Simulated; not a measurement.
# Ga2AsN: the cell at several levels of theory

Aim: relax Ga2AsN as one 8-atom ordering (Cm) on the zincblende lattice with PBE and r2SCAN and see how far the functionals disagree on the cell. This is a trial cell built on a prototype, not taken from a measured structure, and it needn't be the compound's ground state.

The runs shown are made with an electronic-structure code. PAW datasets, plane waves, zero pressure. Values at 0 K without nuclear motion; spin polarisation is off, and the phase may be a hypothetical one.

### Step 1. The structure to begin with

This is the cell as the run starts from it, not yet at rest; its lengths are not the crystal's.

The symmetry is Cm (No. 8, monoclinic); conventional cell a = 11.363 Å, b = 3.426 Å, c = 5.934 Å, β = 100.0°, 14.22 Å³ an atom. 

Structure file:

```
N As Ga
1.0
     5.68141   -1.71301    0.00000
     5.68141    1.71301    0.00000
    -1.03298    0.00000    5.84344
N As Ga
2 2 4
Direct
  0.00000 0.00000 0.00000
  0.75000 0.75000 0.25000
  0.50000 0.50000 0.50000
  0.25000 0.25000 0.75000
  0.43750 0.43750 0.81250
  0.93750 0.93750 0.31250
  0.18750 0.18750 0.06250
  0.68750 0.68750 0.56250
```

### Step 2. PBE: cell and atoms

The input, input.yaml:

```yaml
crystal:
  lattice:
    - [5.6814108576, -1.7130098268, 0.0]
    - [5.6814108576, 1.7130098268, 0.0]
    - [-1.0329837923, 0.0, 5.8434387551]
  atoms:
    - { symbol: "N", position: [0.0, 0.0, 0.0] }
    - { symbol: As, position: [0.5, 0.5, 0.5] }
    - { symbol: "N", position: [0.75, 0.75, 0.25] }
    - { symbol: As, position: [0.25, 0.25, 0.75] }
    - { symbol: Ga, position: [0.4375, 0.4375, 0.8125] }
    - { symbol: Ga, position: [0.9375, 0.9375, 0.3125] }
    - { symbol: Ga, position: [0.1875, 0.1875, 0.0625] }
    - { symbol: Ga, position: [0.6875, 0.6875, 0.5625] }
kpoints:
  mp_grid: { grid: [8, 8, 4] }
hamiltonian:
  xc: pbe
scf:
  occupations: { method: fermi_dirac, width: 0.02 }
relax:
  f_tol: 0.005
  cell: {}
```

The run is started by

```console
$ dft run input.yaml --threads 4 --pin off --max-ram 6451MiB --backend cpu --events-out ev --progress --plain --runs-dir out
```

What it wrote, cut to the lines that bear on the results:

```text
Warning: RAYON_NUM_THREADS=4 ignored (pool sized by the plan → 4); use --threads N
[...]
Pseudopotentials: kind: paw
Pseudopotential: N, paw, valence charge 5, recommended cutoff 420 eV (normal), N.paw
Pseudopotential: As, paw, valence charge 15, recommended cutoff 420 eV (normal), As.paw
Pseudopotential: Ga, paw, valence charge 13, recommended cutoff 420 eV (normal), Ga.paw
Functional definition: PBE
[...]
Crystal: 8 atoms, lattice volume = 113.740 Å³
Basis set: ecut = 420 eV, 2213 PW (Γ), exchange–correlation on 80×80×80 points (8 copies of the dense FFT grid, shifted against one another)
Bands: 56, of which v1, the nominal top of the filled ones, is band 46 counted from 1 (45 counted from 0)
Symmetry: 2 space group operations
Space group: Cm (ITA 8), of the structure as read, at distance tolerance 4.8e-5 Å
k-points: 78 of 256 (time reversal used)
[...]
SCF iter   1: F=—  HF=-25607.715144 eV  |F-HF|=—  |Δ(HF+E_count)|=         —  Δρ=2.28e-3  dr2=5.52e-3  ethr=1.77e-3  ⟨swp⟩=6.2  Hψ=16042  notcnv=0  defer=7
[...]
relax step   1: F+E_penalty+E_count = -25607.71552702 eV  Δ(F+E_penalty+E_count) = +0.000e0 eV  max|allowed force component| = 6.575e0 eV/Å  Δτ_max = 0.0000 Å  P = +37.679 GPa  Ω = 113.740 Å³  (7 SCF iters, dr2 threshold 1.00e-7 eV, accepted)
[...]
  atom   4  As    -0.00043695    -0.00000000    -0.00187595
  atom   5  Ga    -0.00055857    -0.00000000    -0.00178088
  atom   6  Ga    -0.00046910     0.00000000    -0.00036501
  atom   7  Ga     0.00090239     0.00000000    -0.00009168
  atom   8  Ga    -0.00062058    -0.00000000     0.00106023
[...]
--- Stress (GPa, compression-positive) ---
        0.001228      -0.000000       0.003906
       -0.000000       0.002210      -0.000000
        0.003906      -0.000000       0.010534
  P = ⅓ Tr σ = 0.0047 GPa (0.047 kbar)
--- Relaxed structure (10 steps of the walk, 10 accepted, 2 SCFs on fresh bases) ---
  F+E_penalty+E_count = -25613.67135486 eV   max|allowed force component| = 2.081e-3 eV/Å   (the final SCF, on the basis selected at the relaxed cell)
  cell:  # Å, volume = 135.3658 Å³
    - [5.971524424384814, -1.8160168915899761, -0.03383656266517908]
    - [5.971524424384814, 1.8160168915899761, -0.03383656266517912]
    - [-1.120533259588879, -6.140562453903852e-17, 6.247631023962079]
  atoms:
    - { symbol: N, position: [0.00473965185338294, 0.004739651853382938, 0.023194421824897733] }
    - { symbol: As, position: [0.4964306842905021, 0.4964306842905021, 0.4942573782082353] }
    - { symbol: N, position: [0.7422036359181666, 0.7422036359181666, 0.22841856093424023] }
    - { symbol: As, position: [0.2555683871433262, 0.25556838714332614, 0.7625738073973102] }
    - { symbol: Ga, position: [0.460502622185558, 0.46050262218555793, 0.866101411785937] }
    - { symbol: Ga, position: [0.9148864650433807, 0.9148864650433807, 0.2671733199793319] }
    - { symbol: Ga, position: [0.1743496561817284, 0.17434965618172843, 0.09231264021097657] }
    - { symbol: Ga, position: [0.7013188973839547, 0.7013188973839547, 0.5159684596590715] }
```

Wall time 2.7 min (4 threads of Arm Neoverse V1, shared host); peak memory 0.81 GiB.


(Part 1 of 2 ends here.)
